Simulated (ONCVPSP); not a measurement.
# An ONCV potential for Cd, from input to tests

Do these settings give a usable potential? It is generated, then checked for transferability, scattering, ghosts and hardness.

Method: ONCVPSP 4.0.1.1 (patched build), PBE, scalar-relativistic.

### Step 1. The atom and the settings

Typed settings, in words:

| Property | Result |
| --- | --- |
| element | cadmium (Cd, Z = 48) |
| type | optimised norm-conserving Vanderbilt (ONCV) |
| frozen core | [Ar] 3d10 |
| valence charge | 20 |
| reference configuration | 4s2 4p6 4d10 5s2 |
| partial waves | 4s+5s: rc 1.40 bohr, ncon 5, nbas 9, qcut 7.7 1/bohr, 2 projectors; 4p: rc 1.15 bohr, ncon 4, nbas 7, qcut 9.2 1/bohr, 1 projector; 4d: rc 1.80 bohr, ncon 5, nbas 10, qcut 8.4 1/bohr, 1 projector |
| local potential | polynomial inside 0.85 bohr (lpopt 1, dvloc0 -1 Ha) |
| core correction | not asked for |

The outer shells as boxes (Hund's rule for the drawing; the calculation is spin-unpolarised):

```
[Ar] core
3d [↑↓][↑↓][↑↓][↑↓][↑↓]
4s [↑↓]
4p [↑↓][↑↓][↑↓]
4d [↑↓][↑↓][↑↓][↑↓][↑↓]
5s [↑↓]
```

An earlier all-electron run gives the scale for the radii.

All-electron outer shells of the reference configuration (PBE, scalar-relativistic, ld1.x):

| shell | level (eV) | outermost node (bohr) | outermost maximum (bohr) |
| --- | --- | --- | --- |
| 3d | -393.64 | – | 0.27 |
| 4s | -105.92 | 0.43 | 0.79 |
| 4p | -66.97 | 0.43 | 0.84 |
| 4d | -11.73 | 0.42 | 0.98 |
| 5s | -5.66 | 1.07 | 2.35 |
| 5p | -1.18 | 1.20 | 3.33 |

### Step 2. The generation run

Input file Cd.dat:

```
# ATOM AND REFERENCE CONFIGURATION
# atsym  z   nc   nv     iexc    psfile
  Cd 48.00    6    4        4      upf
#
#   n    l    f
    1    0    2.00
    2    0    2.00
    2    1    6.00
    3    0    2.00
    3    1    6.00
    3    2   10.00
    4    0    2.00
    4    1    6.00
    4    2   10.00
    5    0    2.00
#
# PSEUDOPOTENTIAL AND OPTIMIZATION
# lmax
    2
#
#   l,   rc,      ep,       ncon, nbas, qcut
    0    1.40    0.00    5    9    7.70
    1    1.15    0.00    4    7    9.20
    2    1.80    0.00    5   10    8.40
#
# LOCAL POTENTIAL
# lloc, lpopt,  rc(5),   dvloc0
    4    1    0.85   -1.00
#
# VANDERBILT-KLEINMAN-BYLANDER PROJECTORs
# l, nproj, debl
    0    2    1.00
    1    1    1.60
    2    1    1.20
#
# MODEL CORE CHARGE
# icmod, fcfact, rcfact
    0    0.00    0.00
#
# LOG DERIVATIVE ANALYSIS
# epsh1, epsh2, depsh
   -5.00    5.00    0.04
#
# OUTPUT GRID
# rlmax, drl
    6.00    0.01
#
# TEST CONFIGURATIONS
# ncnf
    4
# nvcnf
#   n    l    f
    4
    4    0    2.00
    4    1    6.00
    4    2   10.00
    5    0    1.00
#
    4
    4    0    2.00
    4    1    6.00
    4    2   10.00
    5    0    0.00
#
    4
    4    0    2.00
    4    1    6.00
    4    2    9.00
    5    0    0.00
#
    5
    4    0    2.00
    4    1    6.00
    4    2   10.00
    5    0    0.00
    5    1    1.00
#
```

Run with:

```
$ oncvpsp.x < Cd.dat > Cd.out
```

Output in Cd.out (without the consistency checks and plot data):

```text
ONCVPSP  (Optimized Norm-Conservinng Vanderbilt PSeudopotential)
scalar-relativistic version 4.0.1.1, modified

#   n    l    f        energy (Ha)
    1    0    2.00    -9.7480415E+02
    2    0    2.00    -1.4472074E+02
    2    1    6.00    -1.2985396E+02
    3    0    2.00    -2.6972884E+01
    3    1    6.00    -2.2096279E+01
    3    2   10.00    -1.4465898E+01
    4    0    2.00    -3.8924178E+00
    4    1    6.00    -2.4610094E+00
    4    2   10.00    -4.3118281E-01
    5    0    2.00    -2.0799133E-01

Reference configufation results
  iterations    25
  all-electron total energy (Ha)   -5.59465379D+03

Begin loop to  construct optimized pseudo wave functions
and semi-local pseudopoentials for all angular momenta

Calculating optimized projector #   1

 for l=   0

    Fraction of norm inside rc  0.943423
    Optimizing pswf for qcut=   7.69 a_B^-1,  ecut=  29.56 Ha
    Residual kinetic energy error=  6.21D-04 Ha

    Energy error per electron        Cutoff
         Ha          eV             Ha
         0.01000     0.27211       21.99
         0.00100     0.02721       28.00
         0.00010     0.00272      100.02
         0.00001     0.00027      121.66

Calculating optimized projector #   2

 for l=   0

    Fraction of norm inside rc  0.046408
    Optimizing pswf for qcut=   7.69 a_B^-1,  ecut=  29.56 Ha
    Residual kinetic energy error=  1.97D-04 Ha

    Energy error per electron        Cutoff
         Ha          eV             Ha
         0.01000     0.27211       16.72
         0.00100     0.02721       25.08
         0.00010     0.00272       33.96
         0.00001     0.00027      106.26

Calculating optimized projector #   1

 for l=   1

    Fraction of norm inside rc  0.746130
    Optimizing pswf for qcut=   9.20 a_B^-1,  ecut=  42.34 Ha
    Residual kinetic energy error=  4.68D-04 Ha

    Energy error per electron        Cutoff
         Ha          eV             Ha
         0.01000     0.27211       27.60
         0.00100     0.02721       38.75
         0.00010     0.00272       94.36
         0.00001     0.00027      117.96

Calculating optimized projector #   1

 for l=   2

    Fraction of norm inside rc  0.837817
    Optimizing pswf for qcut=   8.40 a_B^-1,  ecut=  35.26 Ha
    Residual kinetic energy error=  1.09D-05 Ha

    Energy error per electron        Cutoff
         Ha          eV             Ha
         0.01000     0.27211       22.91
         0.00100     0.02721       27.94
         0.00010     0.00272       31.75
         0.00001     0.00027       35.78

Construct Vanderbilt / Kleinmman-Bylander projectors

B matrix Hermiticity error, ll=   0
   1   2    4.9478E-04

  Orthonormal projector coefficients  1.9068E+01  3.2725E+00

Pseudoatom total energy -166.787309

Diagnostic tests using Vanderbilt-Kleinman-Bylander pseudopotentials
  1 or more projectors used as specified by nproj input data

   l    rcore       rmatch      e in        delta e   norm test  slope test

   0   1.4000473   1.4425558  -3.8924178   0.0000036   1.0002308   1.0002181
   0   1.4000473   1.4425558  -0.2079913   0.0000068   1.0000560   1.0000457

   1   1.1561317   1.1912344  -2.4610094  -0.0000362   0.9999908   1.0000226

   2   1.8107391   1.8657171  -0.4311828  -0.0000022   0.9999967   1.0000068

 Testing for bound ghosts
   n   l    E NL Schr. Eq   E Basis Diag.   E Cutoff

   1   0       -3.892414       -3.892413    178.95
   2   0       -0.207984       -0.104917    178.95

   2   1       -2.461046       -2.460839    115.85

   3   2       -0.431185       -0.430881    135.41

 Testing for highly-localized positive-energy ghosts
       l    <radius>/rc     E Basis Diag.   E Cutoff

       0        0.501256        8.023818    178.95  WARNING - GHOST(+)

Test configuration 0

   n   l     f        eae           eps        diff
   1   0  2.0000 -974.80415051
   2   0  2.0000 -144.72073712
   2   1  6.0000 -129.85395751
   3   0  2.0000  -26.97288408
   3   1  6.0000  -22.09627933
   3   2 10.0000  -14.46589821
   4   0  2.0000   -3.89241777   -3.89241416    3.61D-06
   4   1  6.0000   -2.46100938   -2.46104555   -3.62D-05
   4   2 10.0000   -0.43118281   -0.43118502   -2.22D-06
   5   0  2.0000   -0.20799133   -0.20798449    6.84D-06

    Total energies and differences
      AE_ref= -5.59465379D+03  AE_tst= -5.59465379D+03  dif=  0.00D+00
      PS_ref= -1.66787309D+02  PS_tst= -1.66787309D+02  dif= -1.99D-13
      PSP excitation error=  1.99D-13

Test configuration 1

   n   l     f        eae           eps        diff
   1   0  2.0000 -975.12921192
   2   0  2.0000 -145.04234602
   2   1  6.0000 -130.17575104
   3   0  2.0000  -27.29540877
   3   1  6.0000  -22.41879549
   3   2 10.0000  -14.78814194
   4   0  2.0000   -4.21716031   -4.21758001   -4.20D-04
   4   1  6.0000   -2.78634523   -2.78663819   -2.93D-04
   4   2 10.0000   -0.75373988   -0.75383565   -9.58D-05
   5   0  1.0000   -0.47988107   -0.47986299    1.81D-05

    Total energies and differences
      AE_ref= -5.59465379D+03  AE_tst= -5.59431303D+03  dif=  3.41D-01
      PS_ref= -1.66787309D+02  PS_tst= -1.66446497D+02  dif=  3.41D-01
      PSP excitation error= -4.92D-05

Test configuration 2

   n   l     f        eae           eps        diff
   1   0  2.0000 -975.50170953
   2   0  2.0000 -145.40966469
   2   1  6.0000 -130.54335276
   3   0  2.0000  -27.66369488
   3   1  6.0000  -22.78706887
   3   2 10.0000  -15.15605816
   4   0  2.0000   -4.58725149   -4.58838321   -1.13D-03
   4   1  6.0000   -3.15675576   -3.15750527   -7.50D-04
   4   2 10.0000   -1.11878103   -1.11905383   -2.73D-04

    Total energies and differences
      AE_ref= -5.59465379D+03  AE_tst= -5.59368366D+03  dif=  9.70D-01
      PS_ref= -1.66787309D+02  PS_tst= -1.65817033D+02  dif=  9.70D-01
      PSP excitation error= -1.45D-04

Test configuration 3

   n   l     f        eae           eps        diff
   1   0  2.0000 -976.13628752
   2   0  2.0000 -146.04998470
   2   1  6.0000 -131.18339151
   3   0  2.0000  -28.29800250
   3   1  6.0000  -23.42139061
   3   2 10.0000  -15.79142292
   4   0  2.0000   -5.19779048   -5.19885807   -1.07D-03
   4   1  6.0000   -3.75834972   -3.75911734   -7.68D-04
   4   2  9.0000   -1.68395636   -1.68383613    1.20D-04

    Total energies and differences
      AE_ref= -5.59465379D+03  AE_tst= -5.59228686D+03  dif=  2.37D+00
      PS_ref= -1.66787309D+02  PS_tst= -1.64419899D+02  dif=  2.37D+00
      PSP excitation error= -4.76D-04

Test configuration 4

   n   l     f        eae           eps        diff
   1   0  2.0000 -975.18891823
   2   0  2.0000 -145.10031448
   2   1  6.0000 -130.23370439
   3   0  2.0000  -27.35429007
   3   1  6.0000  -22.47765494
   3   2 10.0000  -14.84684349
   4   0  2.0000   -4.27727337   -4.27474933    2.52D-03
   4   1  6.0000   -2.84653128   -2.84393754    2.59D-03
   4   2 10.0000   -0.81130327   -0.80869411    2.61D-03
   5   1  1.0000   -0.30087179   -0.30306277   -2.19D-03

    Total energies and differences
      AE_ref= -5.59465379D+03  AE_tst= -5.59410065D+03  dif=  5.53D-01
      PS_ref= -1.66787309D+02  PS_tst= -1.66237612D+02  dif=  5.50D-01
      PSP excitation error=  3.44D-03
```

Wall time 4.2 s (1 thread of Neoverse-N1, shared host).

Partial waves on a coarse radial grid (AE all-electron, PS pseudo):

```
r (bohr)    4s AE   4s PS    4d AE   4d PS
   0.090   0.4540  0.1313  -0.2032  0.0036
   0.180  -0.2693  0.2701  -0.4600  0.0279
   0.270  -0.6972  0.4224  -0.4261  0.0874
   0.360  -0.4091  0.5886  -0.1870  0.1876
   0.450   0.1580  0.7590   0.1172  0.3232
   0.540   0.6792  0.9161   0.4000  0.4798
   0.630   1.0330  1.0418   0.6252  0.6379
   0.720   1.2107  1.1232   0.7844  0.7777
   0.810   1.2492  1.1536   0.8830  0.8841
   0.900   1.1945  1.1302   0.9322  0.9493
   0.990   1.0868  1.0568   0.9442  0.9735
   1.080   0.9555  0.9462   0.9301  0.9628
   1.170   0.8195  0.8179   0.8986  0.9266
   1.260   0.6902  0.6900   0.8563  0.8753
   1.350   0.5734  0.5732   0.8078  0.8180
   1.440   0.4713  0.4712   0.7566  0.7606
   1.530   0.3841  0.3840   0.7047  0.7058
   1.620   0.3111  0.3110   0.6538  0.6540
   1.710   0.2505  0.2505   0.6048  0.6048
   1.800   0.2009  0.2009   0.5581  0.5581
   1.890   0.1606  0.1605   0.5142  0.5143
   1.980   0.1279  0.1279   0.4732  0.4732
   2.070   0.1017  0.1017   0.4350  0.4350
   2.160   0.0806  0.0806   0.3997  0.3997
   2.250   0.0638  0.0638   0.3670  0.3670
   2.340   0.0505  0.0504   0.3368  0.3368
```

### Step 3. The configuration tests of the same run

Excitation and ionisation energies from 4s2 4p6 4d10 5s2, with the error of the potential.

| valence configuration | charge | ΔE all-electron (eV) | error AE − PS (meV) |
| --- | --- | --- | --- |
| 4s2 4p6 4d10 5s1 | +1 | 9.273 | -1.3 |
| 4s2 4p6 4d10 5s0 | +2 | 26.399 | -3.9 |
| 4s2 4p6 4d9 5s0 | +3 | 64.408 | -13 |
| 4s2 4p6 4d10 5s0 5p1 | +1 | 15.052 | +94 |

### Step 4. Logarithmic derivatives

Taken from the files of the generation run. The phase is arctan(r·R′/R) of the radial function R, unwrapped, with energies in Ha. A pole is an energy at which the radial function vanishes at the test radius. The pseudo phase is shifted by a multiple of π to meet the all-electron one at the reference energy. Levels narrower than the energy grid can be missing from the poles. The last column is the largest difference on the grid between −0.5 and +0.5 Ha.

| channel | radius (bohr) | reference (Ha) | poles AE | poles PS | window around the reference with phases within 0.05 rad (Ha) | largest difference near zero (rad) |
| --- | --- | --- | --- | --- | --- | --- |
| s | 1.42 | -0.21 | -3.24 | -3.24 | the whole range | 0.000 |
| p | 1.17 | -2.46 | 0.26 | 0.12 | below 2.4 | 0.011 |
| d | 1.83 | -0.43 | 0.07 | 0.07 | below 1.9 | 0.002 |

Phases (rad) along the scan:

```
E (Ha)    p AE    p PS    s AE    s PS
 -4.96   0.539   0.521   0.536   0.536
 -4.48   0.195   0.175  -0.554  -0.554
 -4.00  -0.261  -0.276  -1.259  -1.259
 -3.52  -0.686  -0.693  -1.496  -1.496
 -3.04  -0.982  -0.983  -1.610  -1.610
 -2.56  -1.170  -1.170  -1.684  -1.684
 -2.08  -1.294  -1.295  -1.743  -1.743
 -1.60  -1.382  -1.383  -1.796  -1.796
 -1.12  -1.447  -1.450  -1.852  -1.852
 -0.64  -1.498  -1.503  -1.916  -1.916
 -0.16  -1.540  -1.547  -1.996  -1.996
  0.32  -1.575  -1.587  -2.106  -2.106
  0.80  -1.607  -1.623  -2.269  -2.270
  1.28  -1.637  -1.659  -2.530  -2.531
  1.76  -1.666  -1.696  -2.940  -2.943
  2.24  -1.694  -1.737  -3.443  -3.449
  2.72  -1.723  -1.785  -3.849  -3.856
  3.20  -1.754  -1.845  -4.106  -4.113
  3.68  -1.788  -1.928  -4.265  -4.272
  4.16  -1.827  -2.055  -4.369  -4.377
  4.64  -1.873  -2.279  -4.442  -4.451
```

### Step 5. Plane-wave cutoff and ghosts

Read off the output, the cutoffs (Ha) at which the residual kinetic energy of the hardest occupied pseudo-wave falls to 1 and 0.1 mHa per electron: 39 Ha and 100 Ha.

The program's own ghost test: no bound ghost flagged; GHOST(+) flagged for s at 218.3 eV.

Cutoff (Ha) at which the first wave of each channel reaches a given error (Ha per electron):

```
  error      s      p     d
1.0e-02   22.0   27.6  22.9
3.2e-03   25.1   33.9  25.5
1.0e-03   28.0   38.7  27.9
3.2e-04   44.2   48.3  29.9
1.0e-04  100.0   94.4  31.7
3.2e-05  113.4  107.9  33.7
1.0e-05  121.7  118.0  35.8
```

### Step 6. What came out

```
                                                quantity                              value
  cutoffs for 1 and 0.1 mHa per electron, occupied waves                   39 Ha and 100 Ha
                                            bound ghosts                         none found
                                          GHOST(+) flags                        s at 218 eV
                            largest test error (AE − PS)  +94 meV, for 4s2 4p6 4d10 5s0 5p1
largest phase difference near zero energy, channels read                          0.011 rad
```

**Reading.** By total energies transferability is fair: the largest error is 94 meV on 15.1 eV, for 4s2 4p6 4d10 5s0 5p1. By its cutoff, 39 Ha for the looser tolerance, it is hard. The tighter tolerance needs 100 Ha, and converged work needs a cutoff nearer that. At the looser tolerance the 4p wave is the slowest; 4s needs 28 Ha. The program's ghost test flags no bound state. Near zero energy the phases of the channels with partial waves agree within 0.011 rad. The program also flags highly localised states, GHOST(+) (s). These are tests on the free atom; a crystal test is still owed.
